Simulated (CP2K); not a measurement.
**AM1 run of C3H9FSn (SMILES C[CH2][SnH2][CH2]F)**

What is the vertical singlet–triplet gap of C3H9FSn at AM1? 

The results are computed with CP2K 2026.2.

1 further run of the same task is left out (set aside as unsound or not needed).

## (1) The structure to begin with

C3H9FSn has 14 atoms, charge 0, and is taken as a singlet. SMILES: `C[CH2][SnH2][CH2]F`. Geometry: a rough force-field guess. This is one conformer, not always the lowest.

Bond lengths: C1–C2 1.457 Å, C2–Sn3 2.147 Å, Sn3–C4 2.094 Å, C4–F5 1.342 Å, C1–H6 1.145 Å, C1–H7 1.091 Å, C1–H8 1.161 Å, C2–H9 1.153 Å, C2–H10 1.103 Å, Sn3–H11 1.760 Å, Sn3–H12 1.797 Å, C4–H13 1.231 Å, C4–H14 1.099 Å. Some angles: C1–C2–Sn3 108.8°, C2–Sn3–C4 109.9°, Sn3–C4–F5 113.9°, C1–C2–H9 108.6°, C1–C2–H10 111.1°, Sn3–C2–H9 110.8°, Sn3–C2–H10 110.0°, C2–C1–H6 112.4°, C2–C1–H7 113.4°, C2–C1–H8 109.7°.

## (2) The energy at AM1

calc.inp

```
&GLOBAL
 PROJECT_NAME calc
 RUN_TYPE ENERGY
 PRINT_LEVEL MEDIUM
&END
&FORCE_EVAL
 METHOD Quickstep
 &DFT
  CHARGE 0
  MULTIPLICITY 1
  &QS
   METHOD AM1
   EPS_DEFAULT 1.0E-10
   &SE
    &COULOMB
     CUTOFF [angstrom] 50
     RC_RANGE [angstrom] 0
    &END
    &EXCHANGE
     CUTOFF [angstrom] 50
     RC_RANGE [angstrom] 0
    &END
   &END
  &END
  &POISSON
   PERIODIC NONE
   POISSON_SOLVER ANALYTIC
  &END
  &SCF
   SCF_GUESS ATOMIC
   EPS_SCF 1.0E-07
   MAX_SCF 80
   ADDED_MOS 8
   &DIAGONALIZATION
    ALGORITHM STANDARD
   &END
   &MIXING
    METHOD DIRECT_P_MIXING
    ALPHA 0.4
   &END
  &END
  &PRINT
   &MOMENTS
    PERIODIC F
    REFERENCE COM
    MAX_MOMENT 1
   &END
   &MO ON
    ENERGIES T
    OCCUPATION_NUMBERS T
    NDIGITS 6
    &EACH
     QS_SCF 0
    &END
    ADD_LAST NUMERIC
   &END
   &HIRSHFELD OFF
   &END
  &END
 &END
 &SUBSYS
  &CELL
   ABC [angstrom] 19.8 20.6 20.7
   PERIODIC NONE
  &END
  &COORD
   UNIT bohr
   C     -1.5223634     2.4963282     1.8812224
   C      1.0871594     1.6206291     1.7857912
   Sn     1.1553786    -2.1187609     0.2114604
   C     -0.2205310    -2.0444947    -3.4980720
   F      0.9798230    -0.3957087    -5.0068294
   H     -2.4050544     2.6739625    -0.0861715
   H     -2.7406698     1.3175171     3.0534195
   H     -1.5869920     4.5461141     2.6614903
   H      1.8929387     1.6210071     3.8100658
   H      2.2671044     2.8992178     0.6394833
   H     -0.5722091    -4.1573975     2.1901926
   H      4.3928573    -3.1382682     0.1273675
   H     -2.4592896    -1.4150269    -3.4188925
   H     -0.2925296    -3.9604880    -4.2959144
  &END
  &TOPOLOGY
   &CENTER_COORDINATES
   &END
  &END
 &END
&END
```

Command:

```sh
$ OMP_NUM_THREADS=1 cp2k.psmp calc.inp > calc.out
```

The program printed:

```text
CP2K| version string:                                       CP2K version 2026.2
[...]
 GLOBAL| Method name                                                        CP2K
[...]
 GLOBAL| Run type                                                         ENERGY
[...]
                             - Atoms:                                         14
[...]
                             - Spherical basis functions:                     29
[...]
 Number of electrons:                                                         32
[...]
     1 P_Mix/Diag. 0.40E+00    0.0     0.79929581       -31.7857603305 -3.18E+01
[...]
    22 DIIS/Diag.  0.49E-07    0.0     0.00000010       -39.5115187710 -1.99E-13
  *** SCF run converged in    22 steps ***
  Core-core repulsion energy [eV]:                           2283.13728589302718
  Core Hamiltonian energy [eV]:                             -1694.08410324554620
  Two-electron integral energy [eV]:                        -3328.43257335916269
  Electronic energy [eV]:                                   -3358.30038992512709
  Total energy [eV]:                                        -1075.16310403209991
  Atomic reference energy [eV]:                              1074.51027892187312
  Heat of formation [kcal/mol]:                               -15.05450587302001
[...]
 SE_DIPOLE| Moment [Debye]          0.84642349       0.68024630      -1.04786219
 SE_DIPOLE| Derivative [a.u.]       0.00000000       0.00000000       0.00000000
 ENERGY| Total FORCE_EVAL ( QS ) energy [hartree]            -39.511518770959192
[...]
```

It took 0.22 s on 1 thread of Arm Neoverse V2, shared host.

## (3) The triplet, same level

qs.inp

```
&GLOBAL
 PROJECT_NAME qs
 RUN_TYPE ENERGY
 PRINT_LEVEL MEDIUM
&END GLOBAL
&FORCE_EVAL
 METHOD QS
 &DFT
  MULTIPLICITY 3
  LSD T
  &QS
   METHOD AM1
   EPS_DEFAULT 1.0E-10
   &SE
    &COULOMB
     CUTOFF [angstrom] 50
     RC_RANGE [angstrom] 0
    &END COULOMB
    &EXCHANGE
     CUTOFF [angstrom] 50
     RC_RANGE [angstrom] 0
    &END EXCHANGE
   &END SE
  &END QS
  &POISSON
   PERIODIC NONE
   POISSON_SOLVER ANALYTIC
  &END POISSON
  &SCF
   SCF_GUESS ATOMIC
   EPS_SCF 1.0E-07
   MAX_SCF 100
   ADDED_MOS 2
   &DIAGONALIZATION
    ALGORITHM STANDARD
   &END DIAGONALIZATION
   &MIXING
    METHOD DIRECT_P_MIXING
    ALPHA 0.4
   &END MIXING
  &END SCF
  &PRINT
   &MOMENTS
    PERIODIC F
    REFERENCE COM
    MAX_MOMENT 1
   &END MOMENTS
   &MO ON
    ENERGIES T
    OCCUPATION_NUMBERS T
    NDIGITS 6
    &EACH
     QS_SCF 0
    &END EACH
    ADD_LAST NUMERIC
   &END MO
   &HIRSHFELD OFF
   &END HIRSHFELD
  &END PRINT
 &END DFT
 &SUBSYS
  &CELL
   ABC 19.8 20.6 20.7
   PERIODIC NONE
  &END CELL
  &COORD
   UNIT bohr
   C     -1.5223634     2.4963282     1.8812224
   C      1.0871594     1.6206291     1.7857912
   Sn     1.1553786    -2.1187609     0.2114604
   C     -0.2205310    -2.0444947    -3.4980720
   F      0.9798230    -0.3957087    -5.0068294
   H     -2.4050544     2.6739625    -0.0861715
   H     -2.7406698     1.3175171     3.0534195
   H     -1.5869920     4.5461141     2.6614903
   H      1.8929387     1.6210071     3.8100658
   H      2.2671044     2.8992178     0.6394833
   H     -0.5722091    -4.1573975     2.1901926
   H      4.3928573    -3.1382682     0.1273675
   H     -2.4592896    -1.4150269    -3.4188925
   H     -0.2925296    -3.9604880    -4.2959144
  &END COORD
  &TOPOLOGY
   &CENTER_COORDINATES
   &END CENTER_COORDINATES
  &END TOPOLOGY
 &END SUBSYS
&END FORCE_EVAL
```

Command:

```sh
$ OMP_NUM_THREADS=1 cp2k.psmp qs.inp > qs.out
```

The program printed:

```text
CP2K| version string:                                       CP2K version 2026.2
[...]
 GLOBAL| Method name                                                        CP2K
[...]
 GLOBAL| Run type                                                         ENERGY
[...]
                             - Atoms:                                         14
[...]
                             - Spherical basis functions:                     29
[...]
 Number of electrons:                                                         17
[...]
     1 P_Mix/Diag. 0.40E+00    0.0     0.49370552       -31.7857603305 -3.18E+01
[...]
    38 DIIS/Diag.  0.56E-07    0.0     0.00000008       -39.4054231753 -7.11E-15
  *** SCF run converged in    38 steps ***
  Core-core repulsion energy [eV]:                           2283.13728589302718
  Core Hamiltonian energy [eV]:                             -1692.60694107628024
  Two-electron integral energy [eV]:                        -3325.61288173889670
  Electronic energy [eV]:                                   -3355.41338194572836
  Total energy [eV]:                                        -1072.27609605270118
  Atomic reference energy [eV]:                              1074.51027892187312
  Heat of formation [kcal/mol]:                                51.52148500178264
[...]
 SE_DIPOLE| Moment [Debye]          1.29591195      -2.41218246      -2.39577078
 SE_DIPOLE| Derivative [a.u.]       0.00000000       0.00000000       0.00000000
 ENERGY| Total FORCE_EVAL ( QS ) energy [hartree]            -39.405423175284326
[...]
```

It took 0.26 s on 1 thread of Arm Neoverse V2, shared host.

## (4) Results

Level: AM1.

| quantity | value |
| --- | --- |
| singlet: total energy | -39.51152 Eh |
| singlet: dipole moment | 1.51 D |
| singlet: HOMO energy | -10.07 eV |
| singlet: LUMO energy | -0.35 eV |
| singlet: HOMO–LUMO gap | 9.72 eV |
| singlet: heat of formation | -15.1 kcal/mol |
| triplet: total energy | -39.40542 Eh |
| triplet: dipole moment | 3.64 D |
| triplet: HOMO energy (highest over α and β) | -7.37 eV |
| triplet: LUMO energy (lowest over α and β) | -2.83 eV |
| triplet: heat of formation | 51.5 kcal/mol |
| vertical energy of the triplet above the singlet | 2.887 eV |

**Reading.** At this shape the triplet lies 2.89 eV (279 kJ/mol) above the singlet.
